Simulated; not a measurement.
# La started on a Cu site in zincblende CuI, 64 atoms, charge +2

Wanted: geometry and frontier levels of the defect cell, compared across PBEsol, HSE06 and r²SCAN.

All numbers are computed with an electronic-structure code (PAW, plane waves).

### 1 The starting cell

64 atoms (31 Cu, 1 La, 32 I); a = 11.882 Å, b = 11.882 Å, c = 11.882 Å, α = 90.00°, β = 90.00°, γ = 90.00°. All atoms were shaken off their sites by about 0.02 Å along each axis. Defect site 1: (0.500, 0.500, 0.500).

Steps to follow: (2) PBEsol relaxation at the single k point (¼, ¼, ¼), on 1 × NVIDIA GB200 with 8 threads of Arm Neoverse-V2; (3) HSE06 single point at the single k point (¼, ¼, ¼), on 1 × NVIDIA GB200 with 8 threads of Arm Neoverse-V2; (4) r²SCAN single point at the single k point (¼, ¼, ¼), on 1 × NVIDIA GB200 with 8 threads of Arm Neoverse-V2.

### 2 Relaxing the atoms with PBEsol

in.yaml

```yaml
crystal:
  lattice:
    - [11.881670, 0.000000, 0.000000]
    - [0.000000, 11.881670, 0.000000]
    - [0.000000, 0.000000, 11.881670]
  atoms:
    - { symbol: Cu, position: [0.999784, 0.002083, 0.001734] }
    - { symbol: Cu, position: [0.999789, 0.003268, 0.498895] }
    - { symbol: Cu, position: [0.001481, 0.500628, 0.000625] }
    - { symbol: Cu, position: [0.000183, 0.502963, 0.498412] }
    - { symbol: Cu, position: [0.498419, 0.002343, 0.999130] }
    - { symbol: Cu, position: [0.498037, 0.001661, 0.502982] }
    - { symbol: Cu, position: [0.501521, 0.502092, 0.000323] }
    - { symbol: Cu, position: [0.249907, 0.251331, 0.002899] }
    - { symbol: Cu, position: [0.251837, 0.253180, 0.501333] }
    - { symbol: Cu, position: [0.250534, 0.752085, 0.000821] }
    - { symbol: Cu, position: [0.249969, 0.751796, 0.498605] }
    - { symbol: Cu, position: [0.748838, 0.250088, 0.999302] }
    - { symbol: Cu, position: [0.750815, 0.251907, 0.501763] }
    - { symbol: Cu, position: [0.752013, 0.749741, 0.000564] }
    - { symbol: Cu, position: [0.752224, 0.750655, 0.497713] }
    - { symbol: Cu, position: [0.246793, 0.999972, 0.248804] }
    - { symbol: Cu, position: [0.251835, 0.997928, 0.750584] }
    - { symbol: Cu, position: [0.248119, 0.500227, 0.250508] }
    - { symbol: Cu, position: [0.251437, 0.501175, 0.747798] }
    - { symbol: Cu, position: [0.751438, 0.001462, 0.251481] }
    - { symbol: Cu, position: [0.750418, 0.997828, 0.749392] }
    - { symbol: Cu, position: [0.748447, 0.501478, 0.252297] }
    - { symbol: Cu, position: [0.748879, 0.500814, 0.747861] }
    - { symbol: Cu, position: [0.001333, 0.251391, 0.250525] }
    - { symbol: Cu, position: [0.999928, 0.252347, 0.749500] }
    - { symbol: Cu, position: [0.999907, 0.748755, 0.247449] }
    - { symbol: Cu, position: [0.000068, 0.749390, 0.749013] }
    - { symbol: Cu, position: [0.501328, 0.248391, 0.246715] }
    - { symbol: Cu, position: [0.500189, 0.251412, 0.751157] }
    - { symbol: Cu, position: [0.500312, 0.750172, 0.247171] }
    - { symbol: Cu, position: [0.500239, 0.749178, 0.750048] }
    - { symbol: La, position: [0.498623, 0.496347, 0.499547] }
    - { symbol: I, position: [0.124800, 0.125381, 0.125656] }
    - { symbol: I, position: [0.122249, 0.125095, 0.625640] }
    - { symbol: I, position: [0.122572, 0.627222, 0.128152] }
    - { symbol: I, position: [0.125105, 0.627263, 0.623301] }
    - { symbol: I, position: [0.622133, 0.128400, 0.127517] }
    - { symbol: I, position: [0.627920, 0.125896, 0.624264] }
    - { symbol: I, position: [0.626901, 0.622217, 0.123060] }
    - { symbol: I, position: [0.628812, 0.622433, 0.625773] }
    - { symbol: I, position: [0.376517, 0.374612, 0.123142] }
    - { symbol: I, position: [0.374339, 0.373889, 0.625013] }
    - { symbol: I, position: [0.374806, 0.875351, 0.126948] }
    - { symbol: I, position: [0.372948, 0.873140, 0.625880] }
    - { symbol: I, position: [0.876530, 0.375064, 0.122501] }
    - { symbol: I, position: [0.872856, 0.374053, 0.627219] }
    - { symbol: I, position: [0.875445, 0.875473, 0.124324] }
    - { symbol: I, position: [0.874940, 0.877835, 0.625667] }
    - { symbol: I, position: [0.372131, 0.124572, 0.372127] }
    - { symbol: I, position: [0.372548, 0.127360, 0.878381] }
    - { symbol: I, position: [0.378685, 0.625487, 0.375191] }
    - { symbol: I, position: [0.375547, 0.628308, 0.875861] }
    - { symbol: I, position: [0.874022, 0.127006, 0.374282] }
    - { symbol: I, position: [0.874255, 0.124823, 0.873915] }
    - { symbol: I, position: [0.875677, 0.622999, 0.375691] }
    - { symbol: I, position: [0.879274, 0.624369, 0.876259] }
    - { symbol: I, position: [0.124468, 0.375046, 0.373686] }
    - { symbol: I, position: [0.125554, 0.378307, 0.874267] }
    - { symbol: I, position: [0.127537, 0.874426, 0.372618] }
    - { symbol: I, position: [0.123396, 0.878359, 0.873370] }
    - { symbol: I, position: [0.624027, 0.374492, 0.377642] }
    - { symbol: I, position: [0.624298, 0.377357, 0.871893] }
    - { symbol: I, position: [0.621850, 0.874232, 0.373857] }
    - { symbol: I, position: [0.627168, 0.877372, 0.875116] }
  symmetry: { detect: false }
kpoints:
  mp_grid: { grid: [1, 1, 1], shift: [0.25, 0.25, 0.25] }
hamiltonian:
  xc: pbesol
total_charge: 2
scf:
  occupations: { method: fermi_dirac, width: 0.01 }
relax:
  f_tol: 0.03
  max_steps: 80
  escape_saddle: false
  adjacent_minimum: "off"
output:
  forces: true
  eigenvalues: true
  populations: true
  charged_corrections: { epsilon: 6.5 }
```

Run with:

```sh
> dft run in.yaml --threads 8 --pin off --max-ram 118750MiB --runs-dir r --events-out ev --progress --plain --backend cuda --devices 0, --max-vram 170GiB
```

The log of this run was not kept. Its report gave:

| item | value |
| --- | --- |
| plane waves | 32795 |
| k points | 1 |
| bands | 686 |
| electrons | 1142 |
| SCF iterations of the last step | 4 |
| free energy (eV) | -448274.6507 |
| E at zero smearing (eV) | -448274.6507 |
| Fermi energy (eV) | 9.612 |
| largest force (eV/Å) | 0.003 on atom 48 |
| monopole term (eV) | 1.058 |

It took 19 s on 1 × NVIDIA GB200 with 8 threads of Arm Neoverse-V2, shared host; peak host memory 2.2 GiB.

The walk:

| accepted step | energy change (eV) | largest force component (eV/Å) | SCF cycles |
| --- | --- | --- | --- |
| 1 | 0.000 | 4.168 | 10 |
| 2 | -3.305 | 1.902 | 8 |
| 3 | -4.833 | 0.647 | 8 |
| 4 | -5.075 | 0.142 | 8 |
| 5 | -5.122 | 0.160 | 10 |
| 6 | -5.179 | 0.263 | 10 |
| 7 | -5.267 | 0.331 | 7 |
| 8 | -5.376 | 0.350 | 7 |
| 9 | -5.499 | 0.315 | 7 |
| 10 | -5.604 | 0.215 | 7 |
| 11 | -5.687 | 0.151 | 8 |
| 12 | -5.720 | 0.085 | 9 |
| 13 | -5.725 | 0.045 | 10 |
| 14 | -5.729 | 0.059 | 10 |
| 15 | -5.731 | 0.002 | 7 |
| 16 | -5.731 | 0.002 | 4 |

Largest shifts, less the median shift:

| atom | shift (Å) | dx | dy | dz |
| --- | --- | --- | --- | --- |
| La32 | 1.740 | -1.010 | -0.973 | -1.029 |
| I51 | 0.502 | -0.242 | 0.388 | -0.208 |
| I61 | 0.495 | 0.395 | -0.181 | -0.237 |
| I42 | 0.455 | -0.190 | -0.174 | 0.375 |
| I40 | 0.419 | -0.277 | -0.191 | -0.249 |
| Cu22 | 0.266 | 0.190 | 0.110 | -0.151 |
| Cu19 | 0.258 | -0.133 | 0.114 | 0.190 |
| Cu11 | 0.234 | -0.116 | 0.161 | 0.126 |

Distances from the placed atom La32:

| atom | before (Å) | after (Å) | own shift (Å) |
| --- | --- | --- | --- |
| I42 | 2.553 | 3.040 | 0.463 |
| I51 | 2.563 | 3.040 | 0.496 |
| I61 | 2.533 | 3.040 | 0.494 |
| Cu9 | 4.117 | 3.071 | 0.166 |
| Cu18 | 4.197 | 3.071 | 0.161 |
| Cu28 | 4.208 | 3.071 | 0.130 |
| I41 | 4.919 | 3.440 | 0.105 |
| I57 | 4.907 | 3.440 | 0.107 |

Top filled level 8.950 eV, lowest empty level 10.274 eV: 1.32 eV apart at the single k point (¼, ¼, ¼).

### 3 Single point with HSE06

in.yaml

```yaml
crystal:
  lattice:
    - [11.881670, 0.000000, 0.000000]
    - [0.000000, 11.881670, 0.000000]
    - [0.000000, 0.000000, 11.881670]
  atoms:
    - { symbol: Cu, position: [0.001701, 0.002292, 0.001532] }
    - { symbol: Cu, position: [0.995250, 0.995845, 0.505111] }
    - { symbol: Cu, position: [0.995252, 0.505873, 0.995078] }
    - { symbol: Cu, position: [0.001327, 0.506257, 0.505503] }
    - { symbol: Cu, position: [0.505277, 0.995844, 0.995081] }
    - { symbol: Cu, position: [0.505669, 0.001918, 0.505503] }
    - { symbol: Cu, position: [0.505667, 0.506259, 0.001163] }
    - { symbol: Cu, position: [0.251321, 0.251915, 0.003631] }
    - { symbol: Cu, position: [0.245648, 0.246242, 0.511816] }
    - { symbol: Cu, position: [0.251155, 0.755573, 0.000907] }
    - { symbol: Cu, position: [0.241706, 0.766470, 0.511145] }
    - { symbol: Cu, position: [0.754981, 0.251750, 0.000908] }
    - { symbol: Cu, position: [0.765877, 0.242294, 0.511147] }
    - { symbol: Cu, position: [0.753017, 0.753610, 0.997391] }
    - { symbol: Cu, position: [0.741491, 0.742080, 0.504592] }
    - { symbol: Cu, position: [0.251333, 0.004394, 0.251166] }
    - { symbol: Cu, position: [0.251157, 0.001683, 0.754796] }
    - { symbol: Cu, position: [0.245647, 0.512587, 0.245468] }
    - { symbol: Cu, position: [0.241713, 0.511902, 0.765714] }
    - { symbol: Cu, position: [0.754972, 0.001674, 0.250986] }
    - { symbol: Cu, position: [0.753021, 0.998154, 0.752853] }
    - { symbol: Cu, position: [0.765883, 0.511901, 0.241542] }
    - { symbol: Cu, position: [0.741492, 0.505346, 0.741331] }
    - { symbol: Cu, position: [0.003802, 0.251926, 0.251162] }
    - { symbol: Cu, position: [0.001086, 0.251752, 0.754801] }
    - { symbol: Cu, position: [0.001078, 0.755568, 0.250989] }
    - { symbol: Cu, position: [0.997558, 0.753618, 0.752849] }
    - { symbol: Cu, position: [0.511993, 0.246236, 0.245472] }
    - { symbol: Cu, position: [0.511304, 0.242310, 0.765712] }
    - { symbol: Cu, position: [0.511311, 0.766476, 0.241541] }
    - { symbol: Cu, position: [0.504754, 0.742085, 0.741330] }
    - { symbol: La, position: [0.415055, 0.415650, 0.414882] }
    - { symbol: I, position: [0.126617, 0.127208, 0.126454] }
    - { symbol: I, position: [0.119757, 0.120354, 0.629316] }
    - { symbol: I, position: [0.119755, 0.630090, 0.119584] }
    - { symbol: I, position: [0.126464, 0.629631, 0.628876] }
    - { symbol: I, position: [0.629495, 0.120349, 0.119582] }
    - { symbol: I, position: [0.629036, 0.127059, 0.628878] }
    - { symbol: I, position: [0.629040, 0.629631, 0.126302] }
    - { symbol: I, position: [0.606950, 0.607542, 0.606789] }
    - { symbol: I, position: [0.379145, 0.379737, 0.129832] }
    - { symbol: I, position: [0.359830, 0.360428, 0.658550] }
    - { symbol: I, position: [0.375103, 0.882362, 0.123212] }
    - { symbol: I, position: [0.378154, 0.879855, 0.628704] }
    - { symbol: I, position: [0.881771, 0.375697, 0.123211] }
    - { symbol: I, position: [0.879262, 0.378744, 0.628704] }
    - { symbol: I, position: [0.875776, 0.876371, 0.123744] }
    - { symbol: I, position: [0.869322, 0.869918, 0.624287] }
    - { symbol: I, position: [0.379154, 0.130596, 0.378979] }
    - { symbol: I, position: [0.375102, 0.123975, 0.881598] }
    - { symbol: I, position: [0.359824, 0.659319, 0.359660] }
    - { symbol: I, position: [0.378153, 0.629466, 0.879101] }
    - { symbol: I, position: [0.881767, 0.123974, 0.374933] }
    - { symbol: I, position: [0.875784, 0.124507, 0.875608] }
    - { symbol: I, position: [0.879265, 0.629465, 0.377988] }
    - { symbol: I, position: [0.869325, 0.625053, 0.869155] }
    - { symbol: I, position: [0.130003, 0.379746, 0.378976] }
    - { symbol: I, position: [0.123382, 0.375696, 0.881599] }
    - { symbol: I, position: [0.123379, 0.882360, 0.374937] }
    - { symbol: I, position: [0.123915, 0.876377, 0.875604] }
    - { symbol: I, position: [0.658725, 0.360417, 0.359658] }
    - { symbol: I, position: [0.628872, 0.378745, 0.879101] }
    - { symbol: I, position: [0.628876, 0.879857, 0.377987] }
    - { symbol: I, position: [0.624457, 0.869917, 0.869157] }
  symmetry: { detect: false }
kpoints:
  mp_grid: { grid: [1, 1, 1], shift: [0.25, 0.25, 0.25] }
hamiltonian:
  xc: hse06
total_charge: 2
scf:
  occupations: { method: fermi_dirac, width: 0.01 }
output:
  forces: true
  eigenvalues: true
  populations: true
  charged_corrections: { epsilon: 6.5 }
  eigenstates: { kpoints: [[0.25, 0.25, 0.25]], e_range: [-6.0, 6.0], localisation: true }
```

Run with:

```sh
> dft run in.yaml --threads 8 --pin off --max-ram 118750MiB --runs-dir r --events-out ev --progress --plain --backend cuda --devices 0, --max-vram 170GiB
```

Only the run's report was kept, not its log:

| item | value |
| --- | --- |
| plane waves | 32795 |
| k points | 1 |
| bands | 686 |
| electrons | 1142 |
| SCF iterations | 34 |
| outer exchange loops | 3 |
| free energy (eV) | -452207.5937 |
| E at zero smearing (eV) | -452207.5937 |
| Fermi energy (eV) | 9.345 |
| largest force (eV/Å) | 0.303 on atom 40 |
| monopole term (eV) | 1.058 |

Wall time 80 s (1 × NVIDIA GB200 with 8 threads of Arm Neoverse-V2, shared host); peak host memory 6.5 GiB.

Top filled level 8.174 eV, lowest empty level 10.517 eV: 2.34 eV apart at the single k point (¼, ¼, ¼).

Frontier states and how far they spread:

| level (eV) | spin | filling | atoms sharing it | main element | its share | largest atom |
| --- | --- | --- | --- | --- | --- | --- |
| -0.36 | both | 2.00 | 42.1 | Cu | 0.56 | – |
| -0.36 | both | 2.00 | 42.1 | Cu | 0.56 | – |
| -0.31 | both | 2.00 | 46.3 | Cu | 0.55 | – |
| 0.00 | both | 2.00 | 56.5 | Cu | 0.51 | – |
| 0.00 | both | 2.00 | 56.5 | Cu | 0.51 | – |
| 2.34 | both | 0.00 | 4.4 | La | 0.45 | La32 (0.45) |
| 2.34 | both | 0.00 | 4.4 | La | 0.45 | La32 (0.45) |
| 2.76 | both | 0.00 | 3.1 | La | 0.56 | La32 (0.56) |

The largest force by HSE06 is 0.30 eV/Å, on I40: the geometry is not this level's minimum.

### 4 r²SCAN single point

Edit in.yaml of step 3 so:

```diff
@@ -74,3 +74,3 @@
 hamiltonian:
-  xc: hse06
+  xc: r2scan
 total_charge: 2
```

Run with:

```sh
> dft run in.yaml --threads 8 --pin off --max-ram 118750MiB --runs-dir r --events-out ev --progress --plain --backend cuda --devices 0, --max-vram 170GiB
```

From the report of the run (the log itself wasn't saved):

| item | value |
| --- | --- |
| plane waves | 42691 |
| k points | 1 |
| bands | 686 |
| electrons | 1142 |
| SCF iterations | 13 |
| free energy (eV) | -452762.6091 |
| E at zero smearing (eV) | -452762.6091 |
| Fermi energy (eV) | 9.684 |
| largest force (eV/Å) | 0.155 on atom 40 |
| monopole term (eV) | 1.058 |

It took 14 s on 1 × NVIDIA GB200 with 8 threads of Arm Neoverse-V2, shared host; peak host memory 6 GiB.

At the single k point (¼, ¼, ¼) the filled levels end at 8.938 eV and the empty ones begin at 10.431 eV, a spacing of 1.49 eV.

Frontier states and how far they spread:

| level (eV) | spin | filling | atoms sharing it | main element | its share | largest atom |
| --- | --- | --- | --- | --- | --- | --- |
| -0.26 | both | 2.00 | 40.5 | Cu | 0.67 | – |
| 0.00 | both | 2.00 | 51.1 | Cu | 0.63 | – |
| 0.00 | both | 2.00 | 51.1 | Cu | 0.63 | – |
| 1.49 | both | 0.00 | 3.3 | La | 0.53 | La32 (0.53) |
| 1.49 | both | 0.00 | 3.3 | La | 0.54 | La32 (0.54) |
| 1.65 | both | 0.00 | 1.4 | La | 0.85 | La32 (0.85) |
| 1.68 | both | 0.00 | 1.2 | La | 0.91 | La32 (0.91) |
| 1.73 | both | 0.00 | 1.1 | La | 0.94 | La32 (0.94) |


### 5 What came out

```
             level        time  top filled to lowest empty (eV)
PBEsol, relaxation  19 s (GPU)                             1.32
             HSE06  80 s (GPU)                             2.34
            r²SCAN  14 s (GPU)                             1.49
```

```
     quantity                              value
   relaxation  16 recorded steps, 5.73 eV gained
largest shift                      1.74 Å (La32)
```

**Reading.** The relaxation lowers the energy by 5.73 eV; the largest shift is 1.74 Å (La32). At the same k points, PBEsol gives a spacing 1.02 eV smaller and r²SCAN gives a spacing 0.85 eV smaller than the 2.34 eV of HSE06. In a defect cell this spacing can involve defect levels, so it need not be the gap. Exact exchange costs time: HSE06 ran about 5.8 times as long as r²SCAN on the same kind of device. No spin–orbit coupling is included; with elements this heavy it would shift the edges.
